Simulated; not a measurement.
# KH4: a trial structure relaxed

The task: take a trial cell of KH4 to zero force and stress.

Program: an electronic-structure code. Level of theory: DFT PBE, scalar-relativistic, plane waves, PAW. These are calculated values, not measurements.

### Step 1. The structure to begin with

It takes space group Cmmm (No. 65, orthorhombic). Conventional cell: a = 4.428 Å, b = 4.707 Å, c = 7.847 Å, α = 90.00°, β = 90.00°, γ = 90.00°. K (site symmetry mmm) is surrounded by 8 H at 2.16 Å. H (site symmetry 2) is surrounded by 2 K at 2.16 Å and 2 H at 2.21 Å.

Structure file:

```cif
data_structure
_symmetry_space_group_name_H-M 'P 1'
_symmetry_Int_Tables_number 1
_cell_length_a 3.2315
_cell_length_b 3.2315
_cell_length_c 7.8466
_cell_angle_alpha 90.000
_cell_angle_beta 90.000
_cell_angle_gamma 93.498
_cell_volume 81.78
loop_
_atom_site_label
_atom_site_type_symbol
_atom_site_fract_x
_atom_site_fract_y
_atom_site_fract_z
_atom_site_occupancy
K1 K 0.00000 0.00000 0.50000 1
H1 H 0.50000 0.00000 0.68260 1
H2 H 0.00000 0.50000 0.31740 1
H3 H 0.50000 0.00000 0.31740 1
H4 H 0.00000 0.50000 0.68260 1
```

Recipe of the guess: random cell by space group and Wyckoff sites (Cmmm, No. 65). Its size is a rough estimate.

### Step 2. A first look at the guess

input.yaml reads:

```yaml
crystal:
  lattice:
    - [2.2141857, -2.35366864, 0.0]
    - [2.2141857, 2.35366864, 0.0]
    - [0.0, 0.0, 7.84656827]
  atoms:
    - { symbol: K, position: [0.0, 0.0, 0.5] }
    - { symbol: H, position: [0.5, 0.0, 0.68260497] }
    - { symbol: H, position: [0.0, 0.5, 0.31739503] }
    - { symbol: H, position: [0.5, 0.0, 0.31739503] }
    - { symbol: H, position: [0.0, 0.5, 0.68260497] }
basis:
  ecutwfc: 420
kpoints:
  mp_grid: { grid: [6, 6, 2] }
hamiltonian:
  xc: pbe
scf:
  occupations: { method: gaussian, width: 0.1 }
  lower_state_search: "off"
output:
  forces: true
  stress: true
  eigenvalues: true
```

On the command line:

```sh
$ dft run input.yaml --threads 1 --pin off --max-ram 2560MiB --backend cpu --events-out ev --progress --plain --runs-dir out
```

Standard output, shortened:

```text
Warning: RAYON_NUM_THREADS=1 ignored (pool sized by the plan → 1); use --threads N
[...]
Pseudopotentials: kind: paw
Pseudopotential: K, paw, valence charge 9, recommended cutoff 420 eV (normal), K.paw
Pseudopotential: H, paw, valence charge 1, recommended cutoff 420 eV (normal), H.paw
Functional definition: PBE
[...]
Crystal: 5 atoms, lattice volume = 81.784 Å³
Basis set: ecut = 420 eV, 1579 PW (Γ), exchange–correlation on 48×48×108 points (8 copies of the dense FFT grid, shifted against one another)
Bands: 12, of which v1, the nominal top of the filled ones, is band 7 counted from 1 (6 counted from 0)
Symmetry: 8 space group operations
Space group: Cmmm (ITA 65), of the structure as read, at distance tolerance 4.3e-5 Å
[...]
E sigma→0 (E₀):  -1593.286646 eV
Entropy (-TS):   -0.008277 eV (-1.655 meV/atom)
Fermi energy:    -1.414486 eV
[...]
--- Forces (eV/Å), atoms counted from 1 ---
  atom   1  K      0.00000000     0.00000000     0.00000000
  atom   2  H     -0.00000000     0.00000000     1.32214406
  atom   3  H      0.00000000     0.00000000    -1.32214406
  atom   4  H      0.00000000     0.00000000    -1.32214406
  atom   5  H     -0.00000000     0.00000000     1.32214406
[...]
--- Stress (GPa, compression-positive) ---
       -0.988925      -0.000000      -0.000000
       -0.000000       5.818399      -0.000000
       -0.000000      -0.000000      14.816134
  P = ⅓ Tr σ = 6.5485 GPa (65.485 kbar)
--- Band table (eV; the first three rows and the last of 26) ---
  k-point 0: bands = ["-30.3949", "-14.2463", "-13.5549", "-13.5047", "-5.6111", "-3.7051", "-0.4830", "1.3476", "2.5916", "5.6413", "7.6066", "7.6155"]
[...]
```

It took 1.2 s on 1 thread of Intel Xeon at 2.60GHz (Ice Lake), shared host; peak memory 0.37 GiB.

The probe gives pressure 6.5 GPa, largest force 1.32 eV/Å, gap on this mesh none (metal). A cheap, loose relaxation comes first.

[end of part 1 of 4]
